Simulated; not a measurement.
# PN: one candidate structure

Where does PN go from the start given, ZrBr type (R-3m, No. 166)?

Method: DFT PBE, scalar-relativistic, plane waves, PAW.

3 further runs of the same task are left out: 3 set aside as unsound or not needed.

**1. The starting structure**

Symmetry: R-3m, No. 166, trigonal system. Conventional cell: a = 2.770 Å, b = 2.770 Å, c = 22.198 Å, α = 90.00°, β = 90.00°, γ = 120.00°. Around P (site symmetry 3m) lie 3 N at 2.17 Å and 3 P at 2.47 Å. N (site symmetry 3m) has 3 P at 2.17 Å as nearest neighbours.

Structure file:

```cif
data_structure
_symmetry_space_group_name_H-M 'P 1'
_symmetry_Int_Tables_number 1
_cell_length_a 7.5702
_cell_length_b 7.5702
_cell_length_c 7.5702
_cell_angle_alpha 21.085
_cell_angle_beta 21.085
_cell_angle_gamma 21.085
_cell_volume 49.17
loop_
_atom_site_label
_atom_site_type_symbol
_atom_site_fract_x
_atom_site_fract_y
_atom_site_fract_z
_atom_site_occupancy
P1 P 0.20920 0.20920 0.20920 1
P2 P 0.79080 0.79080 0.79080 1
N1 N 0.39170 0.39170 0.39170 1
N2 N 0.60830 0.60830 0.60830 1
```

This is candidate A: ZrBr type (R-3m, No. 166).

**2. A first look at the start (candidate A)**

input.yaml reads:

```yaml
crystal:
  lattice:
    - [1.3850896085, 0.7996818583, 7.39931672]
    - [-1.3850896085, 0.7996818583, 7.39931672]
    - [0.0, -1.5993637166, 7.39931672]
  atoms:
    - { symbol: P, position: [0.2092, 0.2092, 0.2092] }
    - { symbol: P, position: [0.7908, 0.7908, 0.7908] }
    - { symbol: "N", position: [0.3917, 0.3917, 0.3917] }
    - { symbol: "N", position: [0.6083, 0.6083, 0.6083] }
basis:
  ecutwfc: 420
kpoints:
  mp_grid: { grid: [6, 6, 6] }
hamiltonian:
  xc: pbe
scf:
  occupations: { method: gaussian, width: 0.1 }
  lower_state_search: "off"
output:
  forces: true
  stress: true
  eigenvalues: true
```

Launch:

```
$ dft run input.yaml --threads 1 --pin off --max-ram 2560MiB --backend cpu --events-out ev --progress --plain --runs-dir out
```

Standard output, shortened:

```text
[...]
SCF converged after 7 iterations
Free energy (F): -2271.842862 eV
[...]
E sigma→0 (E₀):  -2271.839454 eV
Entropy (-TS):   -0.006815 eV (-1.704 meV/atom)
Fermi energy:    7.972481 eV
[...]
--- Forces (eV/Å), atoms counted from 1 ---
  atom   1  P     -0.00000000    -0.00000000     6.47413269
  atom   2  P      0.00000000     0.00000000    -6.47413269
  atom   3  N      0.00000000    -0.00000000     6.24554500
  atom   4  N      0.00000000     0.00000000    -6.24554500
[...]
--- Stress (GPa, compression-positive) ---
        9.767796       0.000000       0.000000
        0.000000       9.767796       0.000000
        0.000000       0.000000     -60.189095
  P = ⅓ Tr σ = -13.5512 GPa (-135.512 kbar)
--- Band table (eV; the first three rows and the last of 32) ---
  k-point 0: bands = ["-9.9717", "-8.3827", "-5.5369", "-0.2316", "3.3036", "8.2824", "8.2824", "8.3183", "8.3183", "8.8945", "11.1283", "11.7531", "11.7531", "14.0935"]
[...]
```

Wall time 1.7 s (1 thread of Arm Neoverse V2, shared host); peak memory 0.29 GiB.

The probe gives pressure -13.6 GPa, largest force 6.47 eV/Å, gap on this mesh none (metal). Stress or forces are large, so a loose relaxation on a coarse mesh comes first.

**3. Rough relaxation on the coarse mesh (candidate A)**

Edit input.yaml of step 2 so:

```diff
@@ -23 +23,6 @@
   eigenvalues: true
+relax:
+  adjacent_minimum: "off"
+  f_tol: 0.04
+  max_steps: 70
+  cell: { stress_tol: 0.4 }
```

Launch:

```
$ dft run input.yaml --threads 1 --pin off --max-ram 2560MiB --backend cpu --events-out ev --progress --plain --runs-dir out
```

Standard output:

```text
Warning: RAYON_NUM_THREADS=1 ignored (pool sized by the plan → 1); use --threads N
basis.fft_grid_basis auto: the FFT boxes are laid along the combinations [[1, 0, -1], [0, 1, -1], [0, 0, 1]] of the cell's own vectors, 2.770, 2.770 and 7.570 Å long. The dense box has 20×20×54 points. Along the cell's own vectors, as sized, it would have 54×54×54, 7.29 times as many. Of the 12 symmetry operations that the crystal satisfies within crystal.symmetry.tolerance (time reversal apart; of a slab, those that keep its plane) the dense box along the cell's own vectors carries 12, and the one as laid loses 8 of those. basis.fft_grid_basis: typed keeps the cell's own vectors: state it where this run's energies or levels are differenced outside the engine with another run's, or held beside a run that keeps those vectors.
Engine: dft, aarch64-unknown-linux-gnu
Pseudopotentials: kind: paw
Pseudopotential: P, paw, valence charge 5, recommended cutoff 420 eV (normal), P.paw
Pseudopotential: N, paw, valence charge 5, recommended cutoff 420 eV (normal), N.paw
Functional definition: PBE
  parameter kappa = 0.804
  parameter beta = 0.06672455060314922
  exchange = pbe_x(kappa = kappa, mu = beta*pi^2/3)
  correlation = pbe_c(beta = beta)
Crystal: 4 atoms, lattice volume = 49.174 Å³
Basis set: ecut = 420 eV, 979 PW (Γ), FFT grids on a1−a3, a2−a3, a3, exchange–correlation on 40×40×108 points (8 copies of the dense FFT grid, shifted against one another)
Bands: 14, of which v1, the nominal top of the filled ones, is band 10 counted from 1 (9 counted from 0)
Symmetry: 12 space group operations
Space group: R-3m (ITA 166), of the structure as read, at distance tolerance 3.7e-5 Å
k-points: 32 of 216
Non-local potential: P, projectors of the file, l = 0: 2, l = 1: 2, l = 2: 2
Non-local potential: N, projectors of the file, l = 0: 2, l = 1: 2, l = 2: 1
PAW form: soft (Blöchl's): semilocal exchange-correlation on the pseudo side does not see the compensation charge
PAW one-centre angular grid: P, 110 points (default); XC on 64 Gauss nodes
PAW one-centre angular grid: N, 110 points (default); XC on 64 Gauss nodes
Initial density: superposition of atomic densities (neutral atoms: chi_scale 0, normalization atom), corrected by the library's trained network
Initial wavefunctions: pseudopotential atomic-orbital guess
Functional: x = pbe(κ = 0.804, μ = 0.2195149727645171), c = pbe(β = 0.06672455060314922)
SCF iter   1: F=—  HF=-2271.856799 eV  |F-HF|=—  |Δ(HF+E_count)|=         —  Δρ=1.00e-2  dr2=5.46e-2  ethr=1.77e-3  ⟨swp⟩=7.2  Hψ=3270  notcnv=0
preconditioner: auto → none  [insulator: Δε(μ)=0.205 eV  Ē_g=9.149 eV  σ=0.100 eV  W_gap=0.83  n_scr=4 (ndim 8)  ℏωp=23.7 eV  f_vac=0.005  D(μ)=1.07/eV (n_scr^D=4)  ε∞_Penn≈7.7]
SCF iter   2: F=—  HF=-2271.842792 eV  |F-HF|=—  |Δ(HF+E_count)|=   1.40e-2  Δρ=2.84e-3  dr2=4.06e-3  ethr=2.73e-4  ⟨swp⟩=2.7  Hψ=965  notcnv=0  defer=3
SCF iter   3: F=—  HF=-2271.842757 eV  |F-HF|=—  |Δ(HF+E_count)|=   3.54e-5  Δρ=1.45e-3  dr2=6.02e-4  ethr=2.03e-5  ⟨swp⟩=2.5  Hψ=680  notcnv=0  defer=3
SCF iter   4: F=—  HF=-2271.842877 eV  |F-HF|=—  |Δ(HF+E_count)|=   1.20e-4  Δρ=5.98e-4  dr2=1.71e-4  ethr=3.01e-6  ⟨swp⟩=2.6  Hψ=604  notcnv=0  defer=3
SCF iter   5: F=—  HF=-2271.842882 eV  |F-HF|=—  |Δ(HF+E_count)|=   5.07e-6  Δρ=1.45e-4  dr2=6.88e-6  ethr=8.53e-7  ⟨swp⟩=2.1  Hψ=663  notcnv=0  defer=3
SCF iter   6: F=—  HF=-2271.842862 eV  |F-HF|=—  |Δ(HF+E_count)|=   2.07e-5  Δρ=1.92e-5  dr2=7.66e-8  ethr=5.00e-10  ⟨swp⟩=6.1  Hψ=2965  notcnv=0
SCF iter   7: F=-2271.842862 eV  HF=-2271.842862 eV  |F-HF|=4.98e-10  |Δ(HF+E_count)|=   7.19e-8  Δρ=1.73e-6  dr2=1.17e-9  ethr=3.83e-10  ⟨swp⟩=2.6  Hψ=1768  notcnv=0
SCF 1 converged in 7 iterations: F = -2271.842862 eV  dr2 = 1.17e-9
relax step   1: F+E_penalty+E_count = -2271.84286181 eV  Δ(F+E_penalty+E_count) = +0.000e0 eV  max|allowed force component| = 6.474e0 eV/Å  Δτ_max = 0.0000 Å  P = -13.551 GPa  Ω = 49.174 Å³  (7 SCF iters, dr2 threshold 1.00e-7 eV, accepted)
Crystal: 4 atoms, lattice volume = 50.005 Å³
Basis set: ecut = 420 eV, 983 PW (Γ), FFT grids on a1−a3, a2−a3, a3, exchange–correlation on 40×40×108 points (8 copies of the dense FFT grid, shifted against one another)
Initial density: handed on by an earlier stage of this run
Initial wavefunctions: those handed on with the density
SCF iter   1: F=—  HF=-2276.074025 eV  |F-HF|=—  |Δ(HF+E_count)|=         —  Δρ=5.27e-2  dr2=2.42e0  ethr=3.10e-3  ⟨swp⟩=7.2  Hψ=3126  notcnv=0
preconditioner: auto → LDOS  [metal: Δε(μ)=0.002 eV  Ē_g=10.447 eV  σ=0.100 eV  W_gap=0.01  n_scr=4 (ndim 8)  ℏωp=23.5 eV  f_vac=0.021  D(μ)=1.98/eV (n_scr^D=18)  β→1.0]
SCF iter   2: F=—  HF=-2275.920379 eV  |F-HF|=—  |Δ(HF+E_count)|=   1.54e-1  Δρ=3.45e-2  dr2=6.01e-1  ethr=3.10e-3  ⟨swp⟩=3.0  Hψ=1146  notcnv=0  defer=1
SCF iter   3: F=—  HF=-2275.744120 eV  |F-HF|=—  |Δ(HF+E_count)|=   1.76e-1  Δρ=4.59e-3  dr2=1.63e-2  ethr=3.00e-3  ⟨swp⟩=2.4  Hψ=842  notcnv=0  defer=1
SCF iter   4: F=—  HF=-2275.743255 eV  |F-HF|=—  |Δ(HF+E_count)|=   8.65e-4  Δρ=8.88e-4  dr2=6.35e-4  ethr=8.17e-5  ⟨swp⟩=2.1  Hψ=897  notcnv=0  defer=1
SCF iter   5: F=—  HF=-2275.743441 eV  |F-HF|=—  |Δ(HF+E_count)|=   1.86e-4  Δρ=1.58e-4  dr2=7.79e-6  ethr=3.18e-6  ⟨swp⟩=2.6  Hψ=730  notcnv=0  defer=1
SCF iter   6: F=—  HF=-2275.743440 eV  |F-HF|=—  |Δ(HF+E_count)|=   1.11e-6  Δρ=3.15e-5  dr2=6.43e-7  ethr=2.00e-9  ⟨swp⟩=9.3  Hψ=2826  notcnv=0
SCF iter   7: F=-2275.743440 eV  HF=-2275.743440 eV  |F-HF|=2.87e-9  |Δ(HF+E_count)|=   8.56e-8  Δρ=6.58e-6  dr2=1.76e-8  ethr=2.00e-9  ⟨swp⟩=6.0  Hψ=2211  notcnv=0
SCF 2 converged in 7 iterations: F = -2275.743440 eV  dr2 = 1.76e-8
relax step   2: F+E_penalty+E_count = -2275.74343996 eV  Δ(F+E_penalty+E_count) = -3.901e0 eV  max|allowed force component| = 5.627e0 eV/Å  Δτ_max = 0.1639 Å  P = -16.385 GPa  Ω = 50.005 Å³  energy of the carried Pulay correction = -1.687e-3 eV  (7 SCF iters, dr2 threshold 4.00e-7 eV, accepted)
Crystal: 4 atoms, lattice volume = 47.740 Å³
Basis set: ecut = 420 eV, 941 PW (Γ), FFT grids on a1−a3, a2−a3, a3, exchange–correlation on 40×40×108 points (8 copies of the dense FFT grid, shifted against one another)
SCF iter   1: F=—  HF=-2278.390662 eV  |F-HF|=—  |Δ(HF+E_count)|=         —  Δρ=5.52e-2  dr2=1.30e0  ethr=3.10e-3  ⟨swp⟩=7.2  Hψ=3129  notcnv=0
preconditioner: auto → none  [insulator: Δε(μ)=0.543 eV  Ē_g=12.020 eV  σ=0.100 eV  W_gap=1.00  n_scr=4 (ndim 8)  ℏωp=24.0 eV  f_vac=0.037  D(μ)=0.00/eV (n_scr^D=0)  ε∞_Penn≈5.0]
SCF iter   2: F=—  HF=-2278.336709 eV  |F-HF|=—  |Δ(HF+E_count)|=   5.40e-2  Δρ=4.06e-2  dr2=1.63e0  ethr=3.10e-3  ⟨swp⟩=3.1  Hψ=1248  notcnv=0
preconditioner: auto → LDOS  [metal: Δε(μ)=0.122 eV  Ē_g=11.738 eV  σ=0.100 eV  W_gap=0.46  n_scr=4 (ndim 8)  ℏωp=24.0 eV  f_vac=0.041  D(μ)=0.28/eV (n_scr^D=2)  β→1.0]
SCF iter   3: F=—  HF=-2278.076329 eV  |F-HF|=—  |Δ(HF+E_count)|=   2.60e-1  Δρ=9.27e-3  dr2=1.32e-1  ethr=3.10e-3  ⟨swp⟩=3.5  Hψ=1037  notcnv=0
SCF iter   4: F=—  HF=-2278.051322 eV  |F-HF|=—  |Δ(HF+E_count)|=   2.50e-2  Δρ=3.00e-3  dr2=2.59e-3  ethr=6.58e-4  ⟨swp⟩=2.1  Hψ=813  notcnv=0
SCF iter   5: F=—  HF=-2278.051687 eV  |F-HF|=—  |Δ(HF+E_count)|=   3.65e-4  Δρ=4.56e-4  dr2=3.41e-5  ethr=1.30e-5  ⟨swp⟩=2.2  Hψ=623  notcnv=0
SCF iter   6: F=—  HF=-2278.051711 eV  |F-HF|=—  |Δ(HF+E_count)|=   2.40e-5  Δρ=5.41e-5  dr2=9.20e-7  ethr=1.71e-7  ⟨swp⟩=2.1  Hψ=749  notcnv=0
SCF iter   7: F=-2278.051711 eV  HF=-2278.051711 eV  |F-HF|=3.00e-8  |Δ(HF+E_count)|=   6.76e-7  Δρ=5.48e-6  dr2=3.79e-8  ethr=2.00e-9  ⟨swp⟩=8.2  Hψ=2741  notcnv=0
SCF 3 converged in 7 iterations: F = -2278.051711 eV  dr2 = 3.79e-8
relax step   3: F+E_penalty+E_count = -2278.05171120 eV  Δ(F+E_penalty+E_count) = -2.308e0 eV  max|allowed force component| = 1.727e0 eV/Å  Δτ_max = 0.1949 Å  P = -8.162 GPa  Ω = 47.740 Å³  energy of the carried Pulay correction = +2.983e-3 eV  (7 SCF iters, dr2 threshold 4.00e-7 eV, accepted)
[... from here on, the SCF cycles and remarks between the steps are left out ...]
relax step   4: F+E_penalty+E_count = -2278.27995043 eV  Δ(F+E_penalty+E_count) = -2.282e-1 eV  max|allowed force component| = 8.578e-1 eV/Å  Δτ_max = 0.0608 Å  P = -10.754 GPa  Ω = 47.170 Å³  energy of the carried Pulay correction = +4.191e-3 eV  (7 SCF iters, dr2 threshold 4.00e-7 eV, accepted)
relax step   5: F+E_penalty+E_count = -2278.42433386 eV  Δ(F+E_penalty+E_count) = -1.444e-1 eV  max|allowed force component| = 7.322e-1 eV/Å  Δτ_max = 0.0695 Å  P = +2.165 GPa  Ω = 43.457 Å³  energy of the carried Pulay correction = +1.244e-2 eV  (7 SCF iters, dr2 threshold 4.00e-7 eV, accepted)
relax step   6: F+E_penalty+E_count = -2278.45317007 eV  Δ(F+E_penalty+E_count) = -2.884e-2 eV  max|allowed force component| = 3.325e-1 eV/Å  Δτ_max = 0.0433 Å  P = +0.534 GPa  Ω = 44.218 Å³  energy of the carried Pulay correction = +1.069e-2 eV  (6 SCF iters, dr2 threshold 4.00e-7 eV, accepted)
relax step   7: F+E_penalty+E_count = -2278.47263014 eV  Δ(F+E_penalty+E_count) = -1.946e-2 eV  max|allowed force component| = 6.926e-2 eV/Å  Δτ_max = 0.0916 Å  P = +0.220 GPa  Ω = 46.463 Å³  energy of the carried Pulay correction = +5.713e-3 eV  (7 SCF iters, dr2 threshold 4.00e-7 eV, accepted)
relax step   8: F+E_penalty+E_count = -2278.47427777 eV  Δ(F+E_penalty+E_count) = -1.648e-3 eV  max|allowed force component| = 3.470e-2 eV/Å  Δτ_max = 0.0181 Å  P = +0.146 GPa  Ω = 46.901 Å³  energy of the carried Pulay correction = +4.768e-3 eV  (6 SCF iters, dr2 threshold 3.00e-7 eV, accepted)
relax step   9: F+E_penalty+E_count = -2278.47618553 eV  Δ(F+E_penalty+E_count) = -1.908e-3 eV  max|allowed force component| = 4.237e-2 eV/Å  Δτ_max = 0.0920 Å  P = +0.188 GPa  Ω = 49.254 Å³  energy of the carried Pulay correction = -1.631e-4 eV  (8 SCF iters, accepted)
relax step  10: F+E_penalty+E_count = -2278.47542981 eV  Δ(F+E_penalty+E_count) = +7.557e-4 eV  max|allowed force component| = 1.276e-2 eV/Å  Δτ_max = 0.0240 Å  P = +0.099 GPa  Ω = 50.012 Å³  energy of the carried Pulay correction = -1.702e-3 eV  (6 SCF iters, dr2 threshold 4.00e-7 eV, accepted)
Basis set: ecut = 420 eV, 989 PW (Γ), FFT grids on a1−a3, a2−a3, a3, exchange–correlation on 40×40×100 points (8 copies of the dense FFT grid, shifted against one another)
Initial wavefunctions: pseudopotential atomic-orbital guess (no wavefunctions were taken with the density)
iter 1 solved again at ethr=9.71e-7 eV; its pass at ethr=3.10e-3 eV (dr2=1.94e-4 eV) is discarded
SCF iter   1: F=—  HF=-2278.478364 eV  |F-HF|=—  |Δ(HF+E_count)|=         —  Δρ=2.26e-4  dr2=2.98e-6  ethr=9.71e-7  ⟨swp⟩=3.5  Hψ=4751  notcnv=0
preconditioner: auto → LDOS  [insulator: Δε(μ)=0.154 eV  Ē_g=12.919 eV  σ=0.100 eV  W_gap=0.65  n_scr=4 (ndim 8)  ℏωp=23.5 eV  f_vac=0.177  D(μ)=0.35/eV (n_scr^D=2)  ε∞_Penn≈4.3  β→1.0]
SCF iter   2: F=—  HF=-2278.478387 eV  |F-HF|=—  |Δ(HF+E_count)|=   2.28e-5  Δρ=6.87e-5  dr2=3.90e-6  ethr=1.49e-8  ⟨swp⟩=2.6  Hψ=853  notcnv=0
SCF iter   3: F=—  HF=-2278.478387 eV  |F-HF|=—  |Δ(HF+E_count)|=   1.78e-8  Δρ=5.26e-5  dr2=3.72e-6  ethr=1.49e-8  ⟨swp⟩=2.6  Hψ=908  notcnv=0
SCF iter   4: F=—  HF=-2278.478386 eV  |F-HF|=—  |Δ(HF+E_count)|=   8.03e-7  Δρ=2.42e-5  dr2=5.69e-7  ethr=1.49e-8  ⟨swp⟩=2.2  Hψ=582  notcnv=0
SCF iter   5: F=—  HF=-2278.478387 eV  |F-HF|=—  |Δ(HF+E_count)|=   3.18e-7  Δρ=4.84e-6  dr2=2.44e-8  ethr=2.84e-9  ⟨swp⟩=2.0  Hψ=604  notcnv=0
SCF iter   6: F=-2278.478387 eV  HF=-2278.478387 eV  |F-HF|=3.59e-10  |Δ(HF+E_count)|=   4.76e-9  Δρ=7.39e-7  dr2=4.03e-10  ethr=1.28e-11  ⟨swp⟩=5.3  Hψ=2777  notcnv=0
SCF 11 converged in 6 iterations: F = -2278.478387 eV  dr2 = 4.03e-10
relax step  11: F+E_penalty+E_count = -2278.47838660 eV  Δ(F+E_penalty+E_count) = -2.957e-3 eV  max|allowed force component| = 1.146e-2 eV/Å  Δτ_max = 0.0000 Å  P = +0.230 GPa  Ω = 50.012 Å³  stress off target by 2.63e-1 GPa  SCF on the basis re-selected at this cell (its energy is not comparable with the rows above)  (6 SCF iters)
basis re-selected at this cell: Δ(F+E_penalty+E_count) = -2.957e-3 eV, ΔP = +0.132 GPa vs the last step (what re-selecting the basis moved, of the pressure what is left beyond the Pulay correction that the steps carried, after the strain that the cell walked since its last selection, with what the two solves' SCF thresholds leave and, on support functions, any second-order correction that the steps lacked; it is no measure of the basis error at this ecutwfc). The dense FFT grid was sized anew with the basis: this SCF ran on 20×20×50 points, the steps before it on 20×20×54, so part of this shift can come from that change (see relax.cell in the input reference). This SCF's stress stands 2.63e-1 GPa from its target on what of the cell is left free (relax.cell.stress_tol is 4.00e-1 GPa) and its largest allowed force component is 1.15e-2 eV/Å (relax.f_tol is 4.00e-2 eV/Å): within both
SCF converged after 6 iterations
Free energy (F): -2278.478387 eV
Harris-Foulkes:  -2278.478387 eV  (|F-HF|=3.59e-10)
Internal energy: -2278.476637 eV  (E = F + TS)
E sigma→0 (E₀):  -2278.477512 eV
Entropy (-TS):   -0.001750 eV (-0.438 meV/atom)
Fermi energy:    9.755713 eV
--- Per-component energies (eV) ---
  E_band       = -13.307067
  E_kinetic    = 414.231601
  E_local      = -1021.249475  (includes V_loc(G=0)·N_el)
  E_nonlocal   = 155.201027
  E_hartree    = 385.399081
  E_xc         = -247.339108
  E_vxc        = -280.027142  (∫ρ·V_xc dr)
  E_paw        = -1392.124931  (= ΣΔE_a)
  E_vpaw       = -52.261364  (= ΣTr[D̂ρ^β])
  E_aug_tail   = 0.000195  (compensation charges beyond the density's cutoff)
  E_ewald      = -572.595026
  E_smearing   = -0.001750  (= −TS)
  E_closure    = -0.000000  (closes the sum)
  Σ components = -2278.478387   (vs F -2278.478387, Δ=0.00e0)
--- Forces (eV/Å), atoms counted from 1 ---
  atom   1  P      0.00000000    -0.00000000     0.01146028
  atom   2  P     -0.00000000     0.00000000    -0.01146028
  atom   3  N     -0.00000000     0.00000000    -0.00386308
  atom   4  N      0.00000000    -0.00000000     0.00386308
  max |Σ_I F_I| component: 2.17e-18 eV/Å
--- Stress (GPa, compression-positive) ---
        0.263284       0.000000       0.000000
        0.000000       0.263284       0.000000
        0.000000       0.000000       0.164864
  P = ⅓ Tr σ = 0.2305 GPa (2.305 kbar)
--- Band table (eV; the first three rows and the last of 32) ---
  k-point 0: bands = ["-13.0352", "-11.7151", "-3.4402", "2.7769", "3.6350", "3.6350", "3.8893", "3.8893", "5.8815", "9.7197", "10.7104", "10.7104", "10.9175", "13.9396"]
  k-point 1: bands = ["-12.4898", "-11.2295", "-3.0774", "1.2103", "1.5448", "2.9241", "3.2217", "3.3720", "6.3435", "8.4596", "11.0463", "11.3589", "12.5163", "13.6600"]
  k-point 2: bands = ["-10.9669", "-9.9269", "-3.7953", "-1.9299", "-0.3845", "1.8934", "2.5162", "4.1471", "5.1098", "6.5737", "10.3619", "11.6195", "12.4286", "13.2512"]
  k-point 31: bands = ["-13.0301", "-11.7245", "-3.3908", "2.4755", "3.6335", "3.6335", "3.8916", "3.8916", "6.3389", "9.5962", "10.7092", "10.7092", "10.9283", "13.9444"]
--- Relaxed structure (10 steps of the walk, 10 accepted, 1 SCFs on fresh bases) ---
  F+E_penalty+E_count = -2278.47838660 eV   max|allowed force component| = 1.146e-2 eV/Å   (the final SCF, on the basis selected at the relaxed cell)
  cell:  # Å, volume = 50.0119 Å³
    - [1.4181304551897977, 0.8187580000498357, 7.178775778066074]
    - [-1.4181304551897977, 0.8187580000498357, 7.178775778066074]
    - [2.3059663774392437e-33, -1.6375160000996714, 7.178775778066074]
  atoms:
    - { symbol: P, position: [0.20879628510362996, 0.20879628510362996, 0.20879628510362996] }
    - { symbol: P, position: [0.7912037148963701, 0.7912037148963701, 0.7912037148963701] }
    - { symbol: N, position: [0.42389200451889214, 0.42389200451889214, 0.42389200451889214] }
    - { symbol: N, position: [0.5761079954811079, 0.5761079954811079, 0.5761079954811079] }
```

Run time: 19 s. Hardware: 1 thread of Arm Neoverse V2, shared host; peak memory 0.31 GiB.

The steps of the relaxation:

| step | E - E(step 1) (eV/cell) | largest force component (eV/Å) | pressure (GPa) | volume (Å³) |
| --- | --- | --- | --- | --- |
| 1 | 0.0000 | 6.4741 | -13.55 | 49.17 |
| 2 | -3.9006 | 5.6268 | -16.39 | 50.00 |
| 3 | -6.2088 | 1.7268 | -8.16 | 47.74 |
| 4 | -6.4371 | 0.8578 | -10.75 | 47.17 |
| 5 | -6.5815 | 0.7322 | 2.16 | 43.46 |
| 6 | -6.6103 | 0.3325 | 0.53 | 44.22 |
| 7 | -6.6298 | 0.0693 | 0.22 | 46.46 |
| 8 | -6.6314 | 0.0347 | 0.15 | 46.90 |
| 9 | -6.6333 | 0.0424 | 0.19 | 49.25 |
| 10 | -6.6326 | 0.0128 | 0.10 | 50.01 |
| 11 | -6.6355 | 0.0115 | 0.23 | 50.01 |

Step 1 is the start. Step 11 repeats the geometry before it on a plane-wave basis chosen anew for that cell, so its energy need not be comparable with the rows above.

Lengths and angles in the start's conventional setting:

|  | before | after | change |
| --- | --- | --- | --- |
| a (Å) | 2.770 | 2.836 | +2.4 % |
| b (Å) | 2.770 | 2.836 | +2.4 % |
| c (Å) | 22.198 | 21.536 | -3.0 % |
| volume (Å³/atom) | 12.29 | 12.50 | +1.7 % |
| shortest distance (Å) | 2.165 | 1.794 | -17.2 % |
| space group (0.01 Å) | R-3m | R-3m | same |

Forces and stress were held to the start's 12 operations: a distortion of lower symmetry was not tested.

(Part 1 of 2 ends here.)
